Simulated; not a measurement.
# Be3ZnO: one candidate of a structure search, part 2 of 2

Aim: relax a trial structure of Be3ZnO and see where it ends.

DFT PBE, scalar-relativistic, plane waves, PAW. Earlier steps stand in the parts before.

### 5 Spin check on a coarse mesh

Input file input.yaml:

```yaml
crystal:
  lattice:
    - [4.1056605537, 0.0, 0.0]
    - [0.0, 4.1056605537, 0.0]
    - [0.0, 0.0, 4.1056605537]
  atoms:
    - { symbol: Be, position: [0.0, 0.5, 0.5] }
    - { symbol: Be, position: [0.5, 0.0, 0.5] }
    - { symbol: Be, position: [0.5, 0.5, 0.0] }
    - { symbol: Zn, position: [0.5, 0.5, 0.5] }
    - { symbol: O, position: [0.0, 0.0, 0.0], spin: 1.0 }
basis:
  ecutwfc: 420
kpoints:
  mp_grid: { grid: [4, 4, 4] }
hamiltonian:
  xc: pbe
scf:
  occupations: { method: gaussian, width: 0.1 }
  lower_state_search: "off"
output:
  forces: true
  stress: true
  eigenvalues: true
  populations: true
magnetization:
  spin_polarized: true
```

The run is started by

```sh
> dft run input.yaml --threads 1 --pin off --max-ram 2560MiB --backend cpu --events-out ev --progress --plain --runs-dir out
```

The program printed, shortened:

```text
[...]
SCF converged after 16 iterations
Magnetization: 1.9012 μB (12.9506 up, 11.0494 down)
Absolute magnetization: 2.0014 μB (∫|ρ↑−ρ↓|, with the PAW one-centre terms)
Spin contamination: 0.0260 ħ² per cell (⟨S²⟩ above its minimum at these occupations)
[...]
  k-point 0 ↑: bands = ["-13.0484", "-4.1914", "-4.1914", "-3.8135", "-3.8135", "-3.8135", "-3.5061", "1.0056", "1.0056", "1.0056", "3.6291", "3.6291", "3.6291", "6.9036", "6.9036", "9.8802", "10.2545", "10.2545"]
[...]
--- Löwdin populations: 5 sites ---
  site symbol       q [e]    m [muB]
     0     Be      1.2599     0.1066
     1     Be      1.2599     0.1066
     2     Be      1.2599     0.1066
     3     Zn     11.4808     0.0042
     4      O      6.7868     0.9927
  spilling = 0.081366 (of n_electrons = 24.000000)
```

Run time: 3.5 s. Hardware: 1 thread of Intel Xeon at 2.70GHz, shared host; peak memory 0.34 GiB.

Per atom:

```
atom  moment in the atom's sphere (μB)  Löwdin electrons
 Be1                              0.09              1.26
 Be2                              0.09              1.26
 Be3                              0.09              1.26
 Zn4                              0.07             11.48
  O5                              1.03              6.79
```

The Löwdin counts miss 1.95 of the 24 electrons, which the atomic orbitals do not span, so they are no charges.

The same cell is solved with trial moments on O. The largest site moment that stays is 1.03 μB and the cell's total 1.90 μB. The workflow keeps spin only above 0.25 μB on a site, so spin is kept from here on.

### 6 Full relaxation

The end of the coarse run is made exact in the group found at a tolerance of 0.06 Å and reduced to its primitive cell.

input.yaml, as its differences from that of step 5:

```diff
@@ -10,3 +10,3 @@
     - { symbol: Zn, position: [0.5, 0.5, 0.5] }
-    - { symbol: O, position: [0.0, 0.0, 0.0], spin: 1.0 }
+    - { symbol: O, position: [0.0, 0.0, 0.0], spin: 1.13 }
 basis:
@@ -14,3 +14,3 @@
 kpoints:
-  mp_grid: { grid: [4, 4, 4] }
+  mp_grid: { grid: [10, 10, 10] }
 hamiltonian:
@@ -19,3 +19,2 @@
   occupations: { method: gaussian, width: 0.1 }
-  lower_state_search: "off"
 output:
@@ -27 +26,6 @@
   spin_polarized: true
+relax:
+  adjacent_minimum: "off"
+  f_tol: 0.01
+  max_steps: 80
+  cell: { stress_tol: 0.05 }
```

The run is started by

```sh
> dft run input.yaml --threads 1 --pin off --max-ram 2560MiB --backend cpu --events-out ev --progress --plain --runs-dir out
```

The program printed:

```text
Warning: RAYON_NUM_THREADS=1 ignored (pool sized by the plan → 1); use --threads N
[... 10 set-up lines as earlier in the session ...]
Crystal: 5 atoms, lattice volume = 69.207 Å³
Basis set: ecut = 420 eV, 1357 PW (Γ), exchange–correlation on 60×60×60 points (8 copies of the dense FFT grid, shifted against one another)
Bands: 18, of which v1, the nominal top of the filled ones, is band 12 counted from 1 (11 counted from 0)
[... 1 set-up line as earlier in the session ...]
Space group: Pm-3m (ITA 221), of the structure as read, at distance tolerance 4.1e-5 Å
Magnetic group: BNS 221.92 (UNI 1594), of the structure as read, at distance tolerance 4.1e-5 Å
k-points: 56 of 1000
[... 7 set-up lines as earlier in the session ...]
Starting moments: Σ|m| = 1.13 μB on 1 of 5 sites
[... 2 set-up lines as earlier in the session ...]
SCF iter   1: F=—  HF=-4162.304117 eV  |F-HF|=—  |Δ(HF+E_count)|=         —  Δρ=1.04e-1 (↑8.53e-2 ↓1.04e-1)  dr2=4.11e1  dr2_m=8.37e-2  M=1.721 μB ∫|m|=1.751 μB  β_m=1.00  ethr=3.10e-3  ⟨swp⟩=5.7  Hψ=10829  notcnv=0
preconditioner: auto → Kerker (q_TF=auto, 2.287 Å⁻¹)  [metal: Δε(μ)=0.009 eV  Ē_g=10.816 eV  σ=0.100 eV  W_gap=0.05  n_scr=18 (ndim 8)  ℏωp=21.9 eV  f_vac=0.000  D(μ)=2.36/eV (n_scr^D=18)]
spin=Collinear: Kerker preconditioning applied to the charge; magnetization (m = ρ↑ − ρ↓) channel mixes plain (no charge-response kernel on spin).
SCF iter   2: F=—  HF=-4157.022337 eV  |F-HF|=—  |Δ(HF+E_count)|=    5.28e0  Δρ=2.81e-2 (↑2.81e-2 ↓1.48e-2)  dr2=2.12e0  dr2_m=4.97e-2  M=1.863 μB ∫|m|=1.897 μB  β_m=0.30  ethr=3.10e-3  ⟨swp⟩=3.6  Hψ=5396  notcnv=0  defer=140
SCF iter   3: F=—  HF=-4156.842257 eV  |F-HF|=—  |Δ(HF+E_count)|=   1.80e-1  Δρ=2.07e-2 (↑2.07e-2 ↓1.22e-2)  dr2=1.08e0  dr2_m=2.44e-2  M=1.803 μB ∫|m|=1.854 μB  β_m=0.30  ethr=3.10e-3  ⟨swp⟩=1.5  Hψ=3008  notcnv=0  defer=135
SCF iter   4: F=—  HF=-4156.612075 eV  |F-HF|=—  |Δ(HF+E_count)|=   2.30e-1  Δρ=1.24e-2 (↑1.24e-2 ↓6.23e-3)  dr2=2.16e-1  dr2_m=1.78e-2  M=1.762 μB ∫|m|=1.831 μB  β_m=0.30  ethr=3.10e-3  ⟨swp⟩=2.0  Hψ=3865  notcnv=0  defer=135
SCF iter   5: F=—  HF=-4156.622561 eV  |F-HF|=—  |Δ(HF+E_count)|=   1.05e-2  Δρ=1.17e-2 (↑7.18e-3 ↓1.17e-2)  dr2=6.43e-2  dr2_m=4.84e-2  M=1.659 μB ∫|m|=1.742 μB  β_m=0.30  ethr=8.99e-4  ⟨swp⟩=2.0  Hψ=2989  notcnv=0  defer=141
SCF iter   6: F=—  HF=-4156.694226 eV  |F-HF|=—  |Δ(HF+E_count)|=   7.17e-2  Δρ=1.20e-2 (↑9.98e-3 ↓1.20e-2)  dr2=5.13e-1  dr2_m=5.97e-3  M=1.859 μB ∫|m|=1.933 μB  β_m=1.00  ethr=2.68e-4  ⟨swp⟩=2.3  Hψ=3576  notcnv=0  defer=142
SCF iter   7: F=—  HF=-4156.657621 eV  |F-HF|=—  |Δ(HF+E_count)|=   3.66e-2  Δρ=8.34e-3 (↑4.37e-3 ↓8.34e-3)  dr2=1.89e-2  dr2_m=2.52e-2  M=1.767 μB ∫|m|=1.872 μB  β_m=0.30  ethr=2.68e-4  ⟨swp⟩=2.1  Hψ=3795  notcnv=0  defer=144
SCF iter   8: F=—  HF=-4156.663726 eV  |F-HF|=—  |Δ(HF+E_count)|=   6.11e-3  Δρ=5.30e-3 (↑3.48e-3 ↓5.30e-3)  dr2=4.28e-3  dr2_m=1.21e-2  M=1.787 μB ∫|m|=1.890 μB  β_m=1.00  ethr=7.87e-5  ⟨swp⟩=1.1  Hψ=2219  notcnv=0  defer=143
SCF iter   9: F=—  HF=-4156.672103 eV  |F-HF|=—  |Δ(HF+E_count)|=   8.38e-3  Δρ=1.39e-3 (↑7.31e-4 ↓1.39e-3)  dr2=1.18e-3  dr2_m=6.10e-4  M=1.819 μB ∫|m|=1.920 μB  β_m=0.30  ethr=1.78e-5  ⟨swp⟩=2.1  Hψ=3133  notcnv=0  defer=143
SCF iter  10: F=—  HF=-4156.672430 eV  |F-HF|=—  |Δ(HF+E_count)|=   3.27e-4  Δρ=8.07e-4 (↑6.55e-4 ↓8.07e-4)  dr2=1.49e-4  dr2_m=3.19e-4  M=1.826 μB ∫|m|=1.926 μB  β_m=1.00  ethr=4.92e-6  ⟨swp⟩=1.2  Hψ=2235  notcnv=0  defer=143
SCF iter  11: F=—  HF=-4156.673032 eV  |F-HF|=—  |Δ(HF+E_count)|=   6.02e-4  Δρ=1.03e-3 (↑1.96e-4 ↓1.03e-3)  dr2=1.53e-3  dr2_m=1.52e-4  M=1.834 μB ∫|m|=1.935 μB  β_m=0.30  ethr=6.22e-7  ⟨swp⟩=2.0  Hψ=3171  notcnv=0  defer=143
SCF iter  12: F=—  HF=-4156.673053 eV  |F-HF|=—  |Δ(HF+E_count)|=   2.11e-5  Δρ=6.74e-4 (↑1.91e-4 ↓6.74e-4)  dr2=6.71e-4  dr2_m=6.85e-5  M=1.837 μB ∫|m|=1.937 μB  β_m=0.30  ethr=6.22e-7  ⟨swp⟩=1.5  Hψ=2115  notcnv=0  defer=143
Mixer restart at iter 12: flushing history
spin-set hold released at iteration 12 (site moments contracting): the magnetisation degrees of freedom join the quasi-Newton model from the next iteration; the mixer history was flushed
SCF iter  13: F=—  HF=-4156.673055 eV  |F-HF|=—  |Δ(HF+E_count)|=   1.48e-6  Δρ=2.40e-4 (↑2.40e-4 ↓1.54e-4)  dr2=2.64e-5  dr2_m=1.69e-5  M=1.842 μB ∫|m|=1.942 μB  β_m=0.34  ethr=6.22e-7  ⟨swp⟩=2.0  Hψ=2745  notcnv=0  defer=143
SCF iter  14: F=—  HF=-4156.673240 eV  |F-HF|=—  |Δ(HF+E_count)|=   1.85e-4  Δρ=2.09e-4 (↑1.61e-4 ↓2.09e-4)  dr2=4.23e-5  dr2_m=1.87e-5  M=1.842 μB ∫|m|=1.942 μB  β_m=0.45  ethr=1.10e-7  ⟨swp⟩=2.5  Hψ=2806  notcnv=0  defer=143
SCF iter  15: F=—  HF=-4156.673277 eV  |F-HF|=—  |Δ(HF+E_count)|=   3.69e-5  Δρ=1.03e-4 (↑8.19e-5 ↓1.03e-4)  dr2=8.03e-6  dr2_m=4.69e-6  M=1.845 μB ∫|m|=1.944 μB  β_m=0.71  ethr=1.10e-7  ⟨swp⟩=2.0  Hψ=2780  notcnv=0  defer=143
SCF iter  16: F=—  HF=-4156.673285 eV  |F-HF|=—  |Δ(HF+E_count)|=   7.63e-6  Δρ=4.55e-5 (↑4.55e-5 ↓4.36e-5)  dr2=3.98e-6  dr2_m=2.42e-7  M=1.847 μB ∫|m|=1.946 μB  β_m=0.58  ethr=3.34e-8  ⟨swp⟩=2.0  Hψ=3131  notcnv=0  defer=143
SCF iter  17: F=—  HF=-4156.673284 eV  |F-HF|=—  |Δ(HF+E_count)|=   1.12e-6  Δρ=1.24e-5 (↑8.75e-6 ↓1.24e-5)  dr2=8.84e-8  dr2_m=5.19e-8  M=1.847 μB ∫|m|=1.946 μB  β_m=0.79  ethr=4.17e-10  ⟨swp⟩=8.3  Hψ=9883  notcnv=0
SCF iter  18: F=—  HF=-4156.673284 eV  |F-HF|=—  |Δ(HF+E_count)|=   6.69e-8  Δρ=6.90e-6 (↑5.04e-6 ↓6.90e-6)  dr2=1.86e-8  dr2_m=1.78e-8  M=1.847 μB ∫|m|=1.947 μB  β_m=0.89  ethr=3.68e-10  ⟨swp⟩=3.1  Hψ=5228  notcnv=0
SCF iter  19: F=-4156.673284 eV  HF=-4156.673284 eV  |F-HF|=8.77e-10  |Δ(HF+E_count)|=   2.89e-8  Δρ=1.36e-6 (↑1.22e-6 ↓1.36e-6)  dr2=1.58e-9  dr2_m=6.36e-10  M=1.848 μB ∫|m|=1.947 μB  ethr=7.75e-11  ⟨swp⟩=3.2  Hψ=5395  notcnv=0
SCF 1 converged in 19 iterations: F = -4156.673284 eV  dr2 = 1.58e-9
relax step   1: F+E_penalty+E_count = -4156.67328366 eV  Δ(F+E_penalty+E_count) = +0.000e0 eV  max|allowed force component| = 3.397e-29 eV/Å  Δτ_max = 0.0000 Å  P = +1.365 GPa  Ω = 69.207 Å³  (19 SCF iters, dr2 threshold 1.00e-7 eV, accepted)
[... 17 lines left out ...]
relax step   2: F+E_penalty+E_count = -4156.67694193 eV  Δ(F+E_penalty+E_count) = -3.658e-3 eV  max|allowed force component| = 5.001e-30 eV/Å  Δτ_max = 0.0000 Å  P = +0.645 GPa  Ω = 69.948 Å³  energy of the carried Pulay correction = -9.795e-4 eV  (8 SCF iters, dr2 threshold 5.00e-7 eV, accepted)
[... 12 lines left out ...]
relax step   3: F+E_penalty+E_count = -4156.67744592 eV  Δ(F+E_penalty+E_count) = -5.040e-4 eV  max|allowed force component| = 3.340e-29 eV/Å  Δτ_max = 0.0000 Å  P = +0.016 GPa  Ω = 70.626 Å³  energy of the carried Pulay correction = -1.866e-3 eV  (7 SCF iters, dr2 threshold 5.00e-7 eV, accepted)
[... 14 lines left out ...]
relax step   4: F+E_penalty+E_count = -4156.67957367 eV  Δ(F+E_penalty+E_count) = -2.128e-3 eV  max|allowed force component| = 2.002e-29 eV/Å  Δτ_max = 0.0000 Å  P = +0.061 GPa  Ω = 70.626 Å³  stress off target by 6.14e-2 GPa  SCF on the basis re-selected at this cell (its energy is not comparable with the rows above)  (8 SCF iters)
[... 13 lines left out ...]
relax step   5: F+E_penalty+E_count = -4156.67950162 eV  Δ(F+E_penalty+E_count) = +7.204e-5 eV  max|allowed force component| = 1.540e-28 eV/Å  Δτ_max = 0.0000 Å  P = +0.002 GPa  Ω = 70.693 Å³  energy of the carried Pulay correction = -8.532e-5 eV  (7 SCF iters, dr2 threshold 9.44e-9 eV, accepted)
[... 10 lines left out ...]
relax step   6: F+E_penalty+E_count = -4156.67958819 eV  Δ(F+E_penalty+E_count) = -8.657e-5 eV  max|allowed force component| = 1.262e-29 eV/Å  Δτ_max = 0.0000 Å  P = +0.003 GPa  Ω = 70.693 Å³  stress off target by 2.99e-3 GPa  SCF on the basis re-selected at this cell (its energy is not comparable with the rows above)  (5 SCF iters)
basis re-selected at this cell: Δ(F+E_penalty+E_count) = -8.657e-5 eV, ΔP = +0.001 GPa vs the last step (what re-selecting the basis moved, of the pressure what is left beyond the Pulay correction that the steps carried, after the strain that the cell walked since its last selection, with what the two solves' SCF thresholds leave and, on support functions, any second-order correction that the steps lacked; it is no measure of the basis error at this ecutwfc). This SCF's stress stands 2.99e-3 GPa from its target on what of the cell is left free (relax.cell.stress_tol is 5.00e-2 GPa) and its largest allowed force component is 1.26e-29 eV/Å (relax.f_tol is 1.00e-2 eV/Å): within both
SCF converged after 5 iterations
Magnetization: 1.8488 μB (12.9244 up, 11.0756 down)
Absolute magnetization: 1.9441 μB (∫|ρ↑−ρ↓|, with the PAW one-centre terms)
Spin contamination: 0.0266 ħ² per cell (⟨S²⟩ above its minimum at these occupations)
Per-site moments (μB) at R_I (Å): [(0.08752838002998252, 0.8528106528849657), (0.08752838002998246, 0.8528106528849657), (0.08752838002998255, 0.8528106528849657), (0.0654846727955296, 0.8528106528849657), (1.0292421674846355, 1.2060563914461724)]
Free energy (F): -4156.679588 eV
Harris-Foulkes:  -4156.679588 eV  (|F-HF|=4.55e-12)
Internal energy: -4156.668495 eV  (E = F + TS)
E sigma→0 (E₀):  -4156.674042 eV
Entropy (-TS):   -0.011093 eV (-2.219 meV/atom)
Fermi energy:    3.672643 eV
--- Per-component energies (eV) ---
  E_band       = -52.350531
  E_kinetic    = 349.010962
  E_local      = -2514.815649  (includes V_loc(G=0)·N_el)
  E_nonlocal   = 662.606766
  E_hartree    = 1031.390689
  E_xc         = -265.985716
  E_vxc        = -202.620705  (∫ρ·V_xc dr)
  E_paw        = -2147.800400  (= ΣΔE_a)
  E_vpaw       = -409.315268  (= ΣTr[D̂ρ^β])
  E_aug_tail   = 0.001834  (compensation charges beyond the density's cutoff)
  E_ewald      = -1271.076982
  E_smearing   = -0.011093  (= −TS)
  E_closure    = -0.000000  (closes the sum)
  Σ components = -4156.679588   (vs F -4156.679588, Δ=0.00e0)
--- Forces (eV/Å), atoms counted from 1 ---
  atom   1  Be     0.00000000    -0.00000000     0.00000000
  atom   2  Be     0.00000000     0.00000000    -0.00000000
  atom   3  Be     0.00000000    -0.00000000     0.00000000
  atom   4  Zn     0.00000000     0.00000000     0.00000000
  atom   5  O      0.00000000    -0.00000000     0.00000000
  max |Σ_I F_I| component: 2.10e-29 eV/Å
--- Stress (GPa, compression-positive) ---
        0.002988      -0.000000      -0.000000
       -0.000000       0.002988       0.000000
       -0.000000       0.000000       0.002988
  P = ⅓ Tr σ = 0.0030 GPa (0.030 kbar)
--- Band table (eV; the first three rows and the last of 112) ---
  k-point 0 ↑: bands = ["-13.1808", "-4.3002", "-4.3002", "-3.9304", "-3.9304", "-3.9304", "-3.6051", "0.8941", "0.8941", "0.8941", "3.4619", "3.4619", "3.4619", "6.6503", "6.6503", "9.5828", "10.0078", "10.0078"]
  k-point 1 ↑: bands = ["-13.1773", "-4.3028", "-4.2993", "-3.9361", "-3.9361", "-3.9302", "-3.5853", "0.8360", "0.9410", "0.9410", "3.2048", "3.4481", "3.4481", "6.6975", "6.9360", "9.8373", "9.8373", "9.8392"]
  k-point 2 ↑: bands = ["-13.1682", "-4.3105", "-4.2970", "-3.9508", "-3.9508", "-3.9296", "-3.5304", "0.6829", "1.0713", "1.0713", "2.6840", "3.4038", "3.4038", "6.8395", "7.5214", "9.4106", "9.4106", "9.4128"]
  k-point 55 ↓: bands = ["-11.4062", "-4.2486", "-4.2486", "-4.0147", "-4.0147", "-4.0147", "-1.4691", "1.7170", "1.7170", "1.7170", "2.2159", "2.2159", "2.2159", "6.9938", "6.9938", "6.9938", "12.7353", "12.7353"]
--- Relaxed structure (4 steps of the walk, 4 accepted, 2 SCFs on fresh bases) ---
  F+E_penalty+E_count = -4156.67958819 eV   max|allowed force component| = 1.262e-29 eV/Å   (the final SCF, on the basis selected at the relaxed cell)
  cell:  # Å, volume = 70.6929 Å³
    - [4.134839529139229, -1.1234591342258874e-34, 9.62964972193618e-35]
    - [-1.1234591342258874e-34, 4.134839529139229, 0.0]
    - [9.62964972193618e-35, 0.0, 4.134839529139229]
  atoms:
    - { symbol: Be, position: [-6.107960616696556e-39, 0.49999999999999994, 0.49999999999999994] }
    - { symbol: Be, position: [0.49999999999999994, 4.485533543460572e-39, 0.49999999999999994] }
    - { symbol: Be, position: [0.49999999999999994, 0.49999999999999994, -3.817475405283966e-40] }
    - { symbol: Zn, position: [0.49999999999999994, 0.49999999999999994, 0.49999999999999994] }
    - { symbol: O, position: [2.061436735349862e-38, 3.1207861079241956e-38, 5.344465506934194e-39] }
--- Löwdin populations: 5 sites ---
  site symbol       q [e]    m [muB]
     0     Be      1.2656     0.1113
     1     Be      1.2656     0.1113
     2     Be      1.2656     0.1113
     3     Zn     11.4848     0.0106
     4      O      6.7810     0.9960
  spilling = 0.080730 (of n_electrons = 24.000000)
```

Wall time 76 s (1 thread of Intel Xeon at 2.70GHz, shared host); peak memory 0.46 GiB.

Step by step:

| step | E - E(step 1) (eV/cell) | largest force component (eV/Å) | pressure (GPa) | volume (Å³) |
| --- | --- | --- | --- | --- |
| 1 | 0.0000 | 0.0000 | 1.37 | 69.21 |
| 2 | -0.0037 | 0.0000 | 0.65 | 69.95 |
| 3 | -0.0042 | 0.0000 | 0.02 | 70.63 |
| 4 | -0.0063 | 0.0000 | 0.06 | 70.63 |
| 5 | -0.0062 | 0.0000 | 0.00 | 70.69 |
| 6 | -0.0063 | 0.0000 | 0.00 | 70.69 |

Step 1 is the start. Steps 4, 6 each repeat the geometry before them on a plane-wave basis chosen anew, so the energy can jump there without any move.

|  | before | after | change |
| --- | --- | --- | --- |
| a (Å) | 4.106 | 4.135 | +0.7 % |
| b (Å) | 4.106 | 4.135 | +0.7 % |
| c (Å) | 4.106 | 4.135 | +0.7 % |
| volume (Å³/atom) | 13.84 | 14.14 | +2.1 % |
| shortest distance (Å) | 2.053 | 2.067 | +0.7 % |
| space group (0.01 Å) | Pm-3m | Pm-3m | same |

Forces and stress were held to the start's 48 operations: a distortion of lower symmetry was not tested.

Site by site:

```
atom  moment in the atom's sphere (μB)  Löwdin electrons
 Be1                              0.09              1.27
 Be2                              0.09              1.27
 Be3                              0.09              1.27
 Zn4                              0.07             11.48
  O5                              1.03              6.78
```

The Löwdin counts miss 1.94 of the 24 electrons, which the atomic orbitals do not span, so they are no charges.

### 7 Summary of results

The summary covers parts 1 to 2. Changes of volume or cell count from the first structure of part 1.

| quantity | value |
| --- | --- |
| symmetry at the end (tolerance 0.05 Å) | space group Pm-3m (No. 221) |
| conventional cell | a = 4.135 Å, b = 4.135 Å, c = 4.135 Å, α = 90.00°, β = 90.00°, γ = 90.00° |
| volume | 14.14 Å³/atom |
| energy over the elements (uncorrected; H, N, O, F and Cl as molecules) | +1.12 eV/atom |
| gap on the mesh | none (metal) |
| total moment | 1.85 μB/cell |

In words: The space group Pm-3m (No. 221) is kept, and the volume per atom grows by 37.4 % from the first guess. The formation energy is positive, so the separate elements lie lower. No finished test with a distortion of lower symmetry is shown, so the end may be a saddle point. Other magnetic orders were not searched.
